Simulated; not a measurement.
# Ga3Ir: one candidate structure, part 2 of 2

Where does Ga3Ir go from the start given, TiAl3 (D0_22) type (I4/mmm, No. 139)?

DFT PBE, scalar-relativistic, plane waves, PAW.

## (4) Full relaxation

The input, input.yaml:

```yaml
crystal:
  lattice:
    - [-2.0046655148, 2.0046655148, 3.8358387682]
    - [2.0046655148, -2.0046655148, 3.8358387682]
    - [2.0046655148, 2.0046655148, -3.8358387682]
  atoms:
    - { symbol: Ga, position: [0.5, 0.5, 0.0] }
    - { symbol: Ga, position: [0.25, 0.75, 0.5] }
    - { symbol: Ga, position: [0.75, 0.25, 0.5] }
    - { symbol: Ir, position: [0.0, 0.0, 0.0] }
basis:
  ecutwfc: 420
kpoints:
  mp_grid: { grid: [16, 16, 16] }
hamiltonian:
  xc: pbe
scf:
  occupations: { method: gaussian, width: 0.1 }
output:
  forces: true
  stress: true
  eigenvalues: true
relax:
  adjacent_minimum: "off"
  f_tol: 0.01
  max_steps: 80
  cell: { stress_tol: 0.05 }
```

Command:

```
> dft run input.yaml --threads 1 --pin off --max-ram 2560MiB --backend cpu --events-out ev --progress --plain --runs-dir out
```

Log:

```text
Warning: RAYON_NUM_THREADS=1 ignored (pool sized by the plan → 1); use --threads N
Engine: dft, aarch64-unknown-linux-gnu
Pseudopotentials: kind: paw
Pseudopotential: Ga, paw, valence charge 13, recommended cutoff 420 eV (normal), Ga.paw
Pseudopotential: Ir, paw, valence charge 17, recommended cutoff 420 eV (normal), Ir.paw
Functional definition: PBE
  parameter kappa = 0.804
  parameter beta = 0.06672455060314922
  exchange = pbe_x(kappa = kappa, mu = beta*pi^2/3)
  correlation = pbe_c(beta = beta)
Crystal: 4 atoms, lattice volume = 61.660 Å³
Basis set: ecut = 420 eV, 1209 PW (Γ), exchange–correlation on 64×64×64 points (8 copies of the dense FFT grid, shifted against one another)
Bands: 34, of which v1, the nominal top of the filled ones, is band 28 counted from 1 (27 counted from 0)
Symmetry: 16 space group operations
Space group: I4/mmm (ITA 139), of the structure as read, at distance tolerance 4.0e-5 Å
k-points: 349 of 4096
Non-local potential: Ga, projectors of the file, l = 0: 2, l = 1: 2, l = 2: 3, l = 3: 1
Non-local potential: Ir, projectors of the file, l = 0: 3, l = 1: 2, l = 2: 2, l = 3: 1
PAW form: soft (Blöchl's): semilocal exchange-correlation on the pseudo side does not see the compensation charge
PAW one-centre angular grid: Ga, 590 points (default); XC on 64 Gauss nodes
PAW one-centre angular grid: Ir, 590 points (default); XC on 64 Gauss nodes
Initial density: superposition of atomic densities (neutral atoms: chi_scale 0, normalization atom), corrected by the library's trained network
Initial wavefunctions: pseudopotential atomic-orbital guess
Functional: x = pbe(κ = 0.804, μ = 0.2195149727645171), c = pbe(β = 0.06672455060314922)
SCF iter   1: F=—  HF=-23284.586129 eV  |F-HF|=—  |Δ(HF+E_count)|=         —  Δρ=2.42e-3  dr2=3.63e-3  ethr=1.77e-3  ⟨swp⟩=5.5  Hψ=41519  notcnv=0
preconditioner: auto → Kerker (q_TF=auto, 2.685 Å⁻¹)  [metal: Δε(μ)=0.005 eV  Ē_g=14.763 eV  σ=0.100 eV  W_gap=0.03  n_scr=14 (ndim 8)  ℏωp=32.8 eV  f_vac=0.000  D(μ)=2.36/eV (n_scr^D=14)]
SCF iter   2: F=—  HF=-23284.586825 eV  |F-HF|=—  |Δ(HF+E_count)|=   6.96e-4  Δρ=1.40e-3  dr2=1.34e-3  ethr=6.49e-6  ⟨swp⟩=2.0  Hψ=18233  notcnv=0
SCF iter   3: F=—  HF=-23284.586860 eV  |F-HF|=—  |Δ(HF+E_count)|=   3.44e-5  Δρ=3.90e-4  dr2=1.18e-4  ethr=2.40e-6  ⟨swp⟩=2.1  Hψ=19349  notcnv=0
SCF iter   4: F=—  HF=-23284.586784 eV  |F-HF|=—  |Δ(HF+E_count)|=   7.53e-5  Δρ=1.82e-4  dr2=1.28e-5  ethr=2.10e-7  ⟨swp⟩=2.0  Hψ=19683  notcnv=0
SCF iter   5: F=—  HF=-23284.586789 eV  |F-HF|=—  |Δ(HF+E_count)|=   4.17e-6  Δρ=2.75e-5  dr2=2.84e-7  ethr=2.29e-8  ⟨swp⟩=2.0  Hψ=20872  notcnv=0
SCF iter   6: F=-23284.586789 eV  HF=-23284.586789 eV  |F-HF|=4.23e-9  |Δ(HF+E_count)|=   1.04e-7  Δρ=1.03e-5  dr2=3.52e-8  ethr=1.79e-10  ⟨swp⟩=6.8  Hψ=50275  notcnv=0
SCF 1 converged in 6 iterations: F = -23284.586789 eV  dr2 = 3.52e-8
relax step   1: F+E_penalty+E_count = -23284.58678861 eV  Δ(F+E_penalty+E_count) = +0.000e0 eV  max|allowed force component| = 2.776e-17 eV/Å  Δτ_max = 0.0000 Å  P = +0.526 GPa  Ω = 61.660 Å³  (6 SCF iters, dr2 threshold 1.00e-7 eV, accepted)
Crystal: 4 atoms, lattice volume = 62.063 Å³
Basis set: ecut = 420 eV, 1225 PW (Γ), exchange–correlation on 64×64×64 points (8 copies of the dense FFT grid, shifted against one another)
Initial density: handed on by an earlier stage of this run
Initial wavefunctions: those handed on with the density
iter 1 solved again at ethr=6.33e-7 eV; its pass at ethr=3.10e-3 eV (dr2=3.54e-4 eV) is discarded
SCF iter   1: F=—  HF=-23284.588285 eV  |F-HF|=—  |Δ(HF+E_count)|=         —  Δρ=8.84e-4  dr2=3.89e-4  ethr=6.33e-7  ⟨swp⟩=2.8  Hψ=59018  notcnv=0
preconditioner: auto → Kerker (q_TF=auto, 2.682 Å⁻¹)  [metal: Δε(μ)=0.008 eV  Ē_g=14.709 eV  σ=0.100 eV  W_gap=0.05  n_scr=14 (ndim 8)  ℏωp=32.7 eV  f_vac=0.000  D(μ)=2.32/eV (n_scr^D=14)]
SCF iter   2: F=—  HF=-23284.588246 eV  |F-HF|=—  |Δ(HF+E_count)|=   3.96e-5  Δρ=4.77e-4  dr2=1.18e-4  ethr=6.33e-7  ⟨swp⟩=1.0  Hψ=11868  notcnv=0
SCF iter   3: F=—  HF=-23284.588234 eV  |F-HF|=—  |Δ(HF+E_count)|=   1.20e-5  Δρ=7.48e-5  dr2=3.76e-6  ethr=2.10e-7  ⟨swp⟩=2.0  Hψ=13614  notcnv=0
SCF iter   4: F=—  HF=-23284.588232 eV  |F-HF|=—  |Δ(HF+E_count)|=   1.57e-6  Δρ=4.20e-5  dr2=8.93e-7  ethr=6.71e-9  ⟨swp⟩=2.0  Hψ=19801  notcnv=0
iter 5 did not close the SCF: its close was put off for the readings that it lacked (scf_convergence_deferred on its scf_iter line)
SCF iter   5: F=-23284.588232 eV  HF=-23284.588232 eV  |F-HF|=6.08e-8  |Δ(HF+E_count)|=   3.33e-7  Δρ=1.16e-5  dr2=1.00e-7  ethr=1.59e-9  ⟨swp⟩=2.0  Hψ=17296  notcnv=0
SCF iter   6: F=-23284.588232 eV  HF=-23284.588232 eV  |F-HF|=3.03e-9  |Δ(HF+E_count)|=   2.08e-8  Δρ=2.25e-6  dr2=3.76e-9  ethr=1.79e-10  ⟨swp⟩=2.1  Hψ=42166  notcnv=0
SCF 2 converged in 6 iterations: F = -23284.588232 eV  dr2 = 3.76e-9
relax step   2: F+E_penalty+E_count = -23284.58823161 eV  Δ(F+E_penalty+E_count) = -1.443e-3 eV  max|allowed force component| = 1.214e-17 eV/Å  Δτ_max = 0.0000 Å  P = -0.163 GPa  Ω = 62.063 Å³  energy of the carried Pulay correction = -1.880e-4 eV  (6 SCF iters, dr2 threshold 4.00e-7 eV, accepted)
Crystal: 4 atoms, lattice volume = 61.979 Å³
iter 1 solved again at ethr=1.73e-8 eV; its pass at ethr=3.10e-3 eV (dr2=9.71e-6 eV) is discarded
SCF iter   1: F=—  HF=-23284.588360 eV  |F-HF|=—  |Δ(HF+E_count)|=         —  Δρ=1.29e-4  dr2=5.74e-6  ethr=1.73e-8  ⟨swp⟩=3.1  Hψ=59832  notcnv=0
preconditioner: auto → Kerker (q_TF=auto, 2.683 Å⁻¹)  [metal: Δε(μ)=0.006 eV  Ē_g=14.715 eV  σ=0.100 eV  W_gap=0.04  n_scr=14 (ndim 8)  ℏωp=32.7 eV  f_vac=0.000  D(μ)=2.30/eV (n_scr^D=14)]
SCF iter   2: F=—  HF=-23284.588360 eV  |F-HF|=—  |Δ(HF+E_count)|=   4.32e-7  Δρ=7.65e-5  dr2=2.58e-6  ethr=1.03e-8  ⟨swp⟩=1.0  Hψ=11866  notcnv=0
iter 3 did not close the SCF: its close was put off for the readings that it lacked (scf_convergence_deferred on its scf_iter line)
SCF iter   3: F=-23284.588359 eV  HF=-23284.588360 eV  |F-HF|=1.70e-7  |Δ(HF+E_count)|=   4.13e-7  Δρ=1.33e-5  dr2=1.12e-7  ethr=4.61e-9  ⟨swp⟩=2.7  Hψ=20106  notcnv=0
iter 4 did not close the SCF: its close was put off for the readings that it lacked (scf_convergence_deferred on its scf_iter line)
SCF iter   4: F=-23284.588360 eV  HF=-23284.588360 eV  |F-HF|=9.17e-9  |Δ(HF+E_count)|=   5.13e-8  Δρ=7.80e-6  dr2=1.75e-8  ethr=2.00e-10  ⟨swp⟩=2.0  Hψ=19579  notcnv=0
iter 5 did not close the SCF: its close was put off for the readings that it lacked (scf_convergence_deferred on its scf_iter line)
SCF iter   5: F=-23284.588360 eV  HF=-23284.588360 eV  |F-HF|=5.75e-10  |Δ(HF+E_count)|=  9.24e-10  Δρ=1.93e-6  dr2=1.63e-9  ethr=3.13e-11  ⟨swp⟩=2.0  Hψ=17737  notcnv=0
SCF iter   6: F=-23284.588360 eV  HF=-23284.588360 eV  |F-HF|=1.46e-11  |Δ(HF+E_count)|=  5.09e-11  Δρ=2.83e-7  dr2=5.40e-11  ethr=2.90e-12  ⟨swp⟩=1.9  Hψ=33733  notcnv=0
SCF 3 converged in 6 iterations: F = -23284.588360 eV  dr2 = 5.40e-11
relax step   3: F+E_penalty+E_count = -23284.58835951 eV  Δ(F+E_penalty+E_count) = -1.279e-4 eV  max|allowed force component| = 2.255e-17 eV/Å  Δτ_max = 0.0000 Å  P = +0.016 GPa  Ω = 61.979 Å³  energy of the carried Pulay correction = -1.483e-4 eV  (6 SCF iters, dr2 threshold 2.10e-7 eV, accepted)
Initial wavefunctions: pseudopotential atomic-orbital guess (no wavefunctions were taken with the density)
iter 1 solved again at ethr=8.82e-9 eV; its pass at ethr=3.10e-3 eV (dr2=4.94e-6 eV) is discarded
SCF iter   1: F=—  HF=-23284.588151 eV  |F-HF|=—  |Δ(HF+E_count)|=         —  Δρ=4.32e-4  dr2=2.42e-6  ethr=8.82e-9  ⟨swp⟩=3.4  Hψ=76049  notcnv=0
preconditioner: auto → Kerker (q_TF=auto, 2.683 Å⁻¹)  [metal: Δε(μ)=0.003 eV  Ē_g=14.716 eV  σ=0.100 eV  W_gap=0.02  n_scr=14 (ndim 8)  ℏωp=32.7 eV  f_vac=0.000  D(μ)=2.30/eV (n_scr^D=14)]
SCF iter   2: F=—  HF=-23284.588414 eV  |F-HF|=—  |Δ(HF+E_count)|=   2.63e-4  Δρ=2.20e-4  dr2=6.40e-7  ethr=4.32e-9  ⟨swp⟩=1.0  Hψ=11866  notcnv=0
SCF iter   3: F=—  HF=-23284.588505 eV  |F-HF|=—  |Δ(HF+E_count)|=   9.10e-5  Δρ=5.34e-6  dr2=4.49e-9  ethr=1.14e-9  ⟨swp⟩=1.0  Hψ=11866  notcnv=0
SCF iter   4: F=—  HF=-23284.588505 eV  |F-HF|=—  |Δ(HF+E_count)|=   1.33e-8  Δρ=1.10e-6  dr2=4.25e-10  ethr=8.01e-12  ⟨swp⟩=2.0  Hψ=20250  notcnv=0
iter 5 did not close the SCF: its close was put off for the readings that it lacked (scf_convergence_deferred on its scf_iter line)
SCF iter   5: F=-23284.588505 eV  HF=-23284.588505 eV  |F-HF|=0.00e0  |Δ(HF+E_count)|=  2.69e-10  Δρ=2.48e-7  dr2=2.96e-11  ethr=1.00e-12  ⟨swp⟩=2.1  Hψ=17202  notcnv=0
SCF iter   6: F=-23284.588505 eV  HF=-23284.588505 eV  |F-HF|=7.28e-12  |Δ(HF+E_count)|=  2.18e-11  Δρ=8.17e-8  dr2=1.66e-12  ethr=1.00e-12  ⟨swp⟩=3.0  Hψ=43301  notcnv=0
SCF 4 converged in 6 iterations: F = -23284.588505 eV  dr2 = 1.66e-12
relax step   4: F+E_penalty+E_count = -23284.58850501 eV  Δ(F+E_penalty+E_count) = -1.455e-4 eV  max|allowed force component| = 8.674e-18 eV/Å  Δτ_max = 0.0000 Å  P = +0.015 GPa  Ω = 61.979 Å³  stress off target by 2.73e-2 GPa  SCF on the basis re-selected at this cell (its energy is not comparable with the rows above)  (6 SCF iters)
basis re-selected at this cell: Δ(F+E_penalty+E_count) = -1.455e-4 eV, ΔP = -0.001 GPa vs the last step (what re-selecting the basis moved, of the pressure what is left beyond the Pulay correction that the steps carried, after the strain that the cell walked since its last selection, with what the two solves' SCF thresholds leave and, on support functions, any second-order correction that the steps lacked; it is no measure of the basis error at this ecutwfc). This SCF's stress stands 2.73e-2 GPa from its target on what of the cell is left free (relax.cell.stress_tol is 5.00e-2 GPa) and its largest allowed force component is 8.67e-18 eV/Å (relax.f_tol is 1.00e-2 eV/Å): within both
SCF converged after 6 iterations
Free energy (F): -23284.588505 eV
Harris-Foulkes:  -23284.588505 eV  (|F-HF|=7.28e-12)
Internal energy: -23284.576991 eV  (E = F + TS)
E sigma→0 (E₀):  -23284.582748 eV
Entropy (-TS):   -0.011514 eV (-2.878 meV/atom)
Fermi energy:    15.414975 eV
--- Per-component energies (eV) ---
  E_band       = -155.000299
  E_kinetic    = 972.250432
  E_local      = -6163.030612  (includes V_loc(G=0)·N_el)
  E_nonlocal   = 1347.266396
  E_hartree    = 2814.511113
  E_xc         = -476.132507
  E_vxc        = -475.229662  (∫ρ·V_xc dr)
  E_paw        = -15189.744538  (= ΣΔE_a)
  E_vpaw       = -1465.278834  (= ΣTr[D̂ρ^β])
  E_aug_tail   = -0.000272  (compensation charges beyond the density's cutoff)
  E_ewald      = -6589.697003
  E_smearing   = -0.011514  (= −TS)
  E_closure    = 0.000000  (closes the sum)
  Σ components = -23284.588505   (vs F -23284.588505, Δ=0.00e0)
--- Forces (eV/Å), atoms counted from 1 ---
  atom   1  Ga    -0.00000000    -0.00000000     0.00000000
  atom   2  Ga     0.00000000    -0.00000000     0.00000000
  atom   3  Ga     0.00000000    -0.00000000     0.00000000
  atom   4  Ir     0.00000000     0.00000000    -0.00000000
  max |Σ_I F_I| component: 2.08e-17 eV/Å
--- Stress (GPa, compression-positive) ---
        0.008822       0.000000      -0.000000
        0.000000       0.008822      -0.000000
       -0.000000      -0.000000       0.027329
  P = ⅓ Tr σ = 0.0150 GPa (0.150 kbar)
--- Band table (eV; the first three rows and the last of 349) ---
  k-point 0: bands = ["-76.5941", "-33.5938", "-33.4729", "-33.4729", "-0.2318", "-0.2166", "-0.1264", "-0.1264", "-0.1103", "-0.0087", "-0.0087", "0.0039", "0.1015", "0.1141", "0.1955", "0.2070", "0.2162", "0.2162", "0.3063", "2.9906", "11.2781", "11.2816", "11.2816", "11.3439", "13.0886", "13.1674", "14.1170", "16.1533", "16.1533", "16.8116", "17.8175", "18.0128", "18.0128", "18.8884"]
  k-point 1: bands = ["-76.5940", "-33.5938", "-33.4730", "-33.4730", "-0.2243", "-0.2099", "-0.1376", "-0.1258", "-0.0920", "-0.0234", "-0.0138", "0.0259", "0.1042", "0.1141", "0.1913", "0.2034", "0.2104", "0.2134", "0.2988", "3.0693", "11.0463", "11.1616", "11.3205", "11.3256", "12.9163", "13.3933", "14.3600", "15.4708", "16.0865", "16.7815", "17.5407", "18.1602", "19.1343", "19.1450"]
  k-point 2: bands = ["-76.5940", "-33.5938", "-33.4734", "-33.4733", "-0.2105", "-0.1841", "-0.1479", "-0.1247", "-0.0616", "-0.0356", "-0.0276", "0.0586", "0.1103", "0.1147", "0.1797", "0.1938", "0.1940", "0.2002", "0.2830", "3.3053", "10.5363", "10.9212", "11.2814", "11.4328", "12.3991", "13.9358", "14.8555", "14.9483", "15.7713", "15.8614", "17.7723", "18.6361", "19.6027", "20.3827"]
  k-point 348: bands = ["-76.5940", "-33.5948", "-33.4730", "-33.4730", "-0.2714", "-0.2697", "-0.2697", "-0.1716", "-0.1147", "-0.0060", "0.0469", "0.0757", "0.1325", "0.1325", "0.1868", "0.2392", "0.2392", "0.2798", "0.3061", "5.5503", "5.9451", "10.3395", "12.4802", "12.4802", "12.5286", "12.8365", "12.8365", "13.1419", "16.2880", "16.9570", "20.7591", "21.6075", "21.6075", "22.3797"]
--- Relaxed structure (3 steps of the walk, 3 accepted, 1 SCFs on fresh bases) ---
  F+E_penalty+E_count = -23284.58850501 eV   max|allowed force component| = 8.674e-18 eV/Å   (the final SCF, on the basis selected at the relaxed cell)
  cell:  # Å, volume = 61.9790 Å³
    - [-2.0154946902643114, 2.0154946902643114, 3.8143592244963704]
    - [2.0154946902643114, -2.0154946902643114, 3.8143592244963704]
    - [2.0154946902643114, 2.0154946902643114, -3.8143592244963704]
  atoms:
    - { symbol: Ga, position: [0.5, 0.5, -1.7872840904652312e-35] }
    - { symbol: Ga, position: [0.25, 0.75, 0.5] }
    - { symbol: Ga, position: [0.75, 0.25, 0.5] }
    - { symbol: Ir, position: [6.63133221704138e-36, -5.70608814496271e-36, 1.4073103074529325e-37] }
```

Wall time 2.5 min (1 thread of Arm Neoverse V2, shared host); peak memory 0.77 GiB.

Relaxation path:

```csv
step,energy from step 1 (eV/cell),largest force component (eV/Å),pressure (GPa),volume (Å³)
1,0.0000,0.0000,0.53,61.66
2,-0.0014,0.0000,-0.16,62.06
3,-0.0016,0.0000,0.02,61.98
4,-0.0017,0.0000,0.01,61.98
```

Step 1 is the start. Step 4 repeats the geometry before it on a plane-wave basis chosen anew for that cell, so its energy need not be comparable with the rows above.

Lengths and angles in the start's conventional setting:

|  | before | after | change |
| --- | --- | --- | --- |
| a (Å) | 4.009 | 4.031 | +0.5 % |
| b (Å) | 4.009 | 4.031 | +0.5 % |
| c (Å) | 7.672 | 7.629 | -0.6 % |
| volume (Å³/atom) | 15.42 | 15.49 | +0.5 % |
| shortest distance (Å) | 2.774 | 2.775 | 0.0 % |
| space group (0.01 Å) | I4/mmm | I4/mmm | same |

The run keeps the 16 symmetry operations of the start, so it could not have lowered the symmetry.

## (5) Results

What follows sums up all 2 parts. Changes of volume or cell count from the first structure of part 1.

Formation energies count from the elements, computed with the same settings in runs not shown here.

```
                          quantity                                                                      value
               cell (conventional)  a = 4.031 Å, b = 4.031 Å, c = 7.629 Å, α = 90.00°, β = 90.00°, γ = 90.00°
                       space group                                                           I4/mmm (No. 139)
                            volume                                                              15.49 Å³/atom
                   gap on the mesh                                                               none (metal)
formation energy from the elements                                                             -0.053 eV/atom
```

In words: The space group stayed I4/mmm, and from the first guess the volume went from 17.63 to 15.49 Å³/atom. With -0.05 eV/atom it lies under the elements, which doesn't yet make it stable against other compounds of them. Spin-orbit coupling is left out for Ir.
